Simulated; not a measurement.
# C₂H₈ClNO₂Zr: up Jacob's ladder to CCSD(T)

An exercise on one series of results from a longer session: the logs are not shown, and one member is left open.

Program: an electronic-structure code, Gaussian basis. Level of theory: functionals in def2-TZVPP, the program's frozen cores in correlated methods. These are calculated values, not measurements.

Plan: LDA (SPW92), PBE-D4, revPBE-D4, BLYP-D4, r2SCAN-D4, B97M-V, PBE0-D4, B3LYP-D4, r2SCANh-D4, r2SCAN0-D4, HSE06-D4, BHLYP-D4, CAM-B3LYP-D4, LC-ωPBE, ωB97X-V, ωB97M-V, B2PLYP, PBE-QIDH; CCSD(T)/def2-SVP; CCSD(T)/def2-TZVPP; MP2/def2-QZVPP; extrapolation to the limit; RPA on PBE.

### Structure used throughout

The geometry comes from an earlier relaxation with PBE0-D4 in a triple-zeta def2 set; it is a stationary point, not always the lowest conformer. Zr takes the def2 core potential; no spin-orbit term is included.

SMILES `C[O][Zr]([NH2])([Cl])[O]C`, 15 atoms, charge 0, spin multiplicity 1.

Atoms are counted from 1 here; the program's logs count them from 0.

Bond lengths: C1–O2 1.390 Å, C1–H8 1.095 Å, C1–H9 1.095 Å, C1–H10 1.095 Å, O2–Zr3 1.907 Å, Zr3–N4 2.031 Å, Zr3–Cl5 2.394 Å, Zr3–O6 1.907 Å, N4–H11 1.011 Å, N4–H12 1.011 Å, O6–C7 1.390 Å, C7–H13 1.095 Å, C7–H14 1.095 Å, C7–H15 1.095 Å. Angles: O2–C1–H8 110.3°, O2–C1–H9 110.8°, O2–C1–H10 110.3°, H8–C1–H9 108.5°, H8–C1–H10 108.5°, H9–C1–H10 108.4°, C1–O2–Zr3 172.4°, O2–Zr3–N4 107.2°, O2–Zr3–Cl5 108.4°, O2–Zr3–O6 114.8°, N4–Zr3–Cl5 110.8°, N4–Zr3–O6 107.3°, Cl5–Zr3–O6 108.4°, Zr3–N4–H11 125.6°, Zr3–N4–H12 125.6°, H11–N4–H12 108.8°, Zr3–O6–C7 172.9°, O6–C7–H13 110.3° and more.

The first run:

Contents of in.yaml:

```yaml
crystal:
  periodic: [false, false, false]
  atoms:
    - {symbol: C, position_ang: [-0.914855, -2.678111, -0.590588]}
    - {symbol: O, position_ang: [-0.381988, -1.402307, -0.734654]}
    - {symbol: Zr, position_ang: [0.158477, 0.426181, -0.783848]}
    - {symbol: N, position_ang: [2.151682, 0.453392, -1.170881]}
    - {symbol: Cl, position_ang: [-1.060189, 1.529076, -2.524424]}
    - {symbol: O, position_ang: [-0.115081, 1.384054, 0.842611]}
    - {symbol: C, position_ang: [-0.459395, 1.989279, 2.045677]}
    - {symbol: H, position_ang: [-1.677636, -2.860097, -1.354259]}
    - {symbol: H, position_ang: [-1.374901, -2.798343, 0.395676]}
    - {symbol: H, position_ang: [-0.128674, -3.432169, -0.699353]}
    - {symbol: H, position_ang: [2.798474, 1.172681, -0.878084]}
    - {symbol: H, position_ang: [2.662545, -0.256115, -1.677884]}
    - {symbol: H, position_ang: [-1.005284, 2.919794, 1.860210]}
    - {symbol: H, position_ang: [0.440248, 2.224073, 2.623825]}
    - {symbol: H, position_ang: [-1.093432, 1.328591, 2.645996]}
basis:
  gaussian: {orbitals: def2-TZVPP}
hamiltonian: {xc: lda}
output: {orbitals: {seedname: orbitals}}
```

The run is started by

```sh
$ dft run in.yaml --threads 2 --pin off --events-out ev --progress --plain --max-ram 32768MiB --backend cuda --devices 0, --max-vram 18GiB
```

Among the steps run: LDA; PBE-D4 (GGA); revPBE-D4 (GGA); BLYP-D4 (GGA); r2SCAN-D4 (meta-GGA); B97M-V (meta-GGA); PBE0-D4 (hybrid); B3LYP-D4 (hybrid); r2SCANh-D4 (hybrid); r2SCAN0-D4 (hybrid); HSE06-D4 (hybrid); BHLYP-D4 (hybrid); CAM-B3LYP-D4 (range-separated); LC-ωPBE (range-separated); ωB97X-V (range-separated); ωB97M-V (range-separated); B2PLYP (double hybrid); PBE-QIDH (double hybrid).

One table of the session follows, with a row left open; its other results are not shown here.

```
  functional  HOMO (eV)  gap (eV)
 LDA (SPW92)      -6.07      4.83
      PBE-D4      -5.89      4.85
   revPBE-D4      -5.83      4.87
     BLYP-D4      -5.76      4.85
   r2SCAN-D4      -6.19      5.36
      B97M-V      -6.26      5.44
     PBE0-D4      -7.29      7.09
    B3LYP-D4      -7.03      6.58
  r2SCANh-D4      -6.72      6.21
  r2SCAN0-D4      -7.50      7.50
    HSE06-D4      -6.88      6.33
    BHLYP-D4      -8.57      8.88
CAM-B3LYP-D4          ?         ?
     LC-ωPBE     -10.10     11.58
     ωB97X-V      -9.72     11.04
     ωB97M-V      -9.62     10.39
```

Estimate the missing values for CAM-B3LYP-D4.

The run gave: HOMO (eV): -8.69; gap (eV): 9.13. In the column «HOMO (eV)» it lies between ωB97M-V (-9.62) and BHLYP-D4 (-8.57).

Cost: 22 of the runs behind this (inputs of 15 atoms) took 5.5 to 30 s of wall time each (median 11 s), on one NVIDIA H100 GPU, with 2 threads of AMD EPYC 7R13. For example: CAM-B3LYP-D4/def2-TZVPP single point, 5.5 s; r2SCAN0-D4/def2-TZVPP single point, 7.5 s; PBE0-D4/def2-TZVPP single point, 10 s; wB97X-V/def2-TZVPP single point, 11 s; B3LYP-D4/def2-TZVPP single point, 13 s; CCSD(T)/def2-TZVPP single point, 30 s. Each time covers all that its run computed. The hosts and some GPUs were shared with other jobs. The program was a development build.
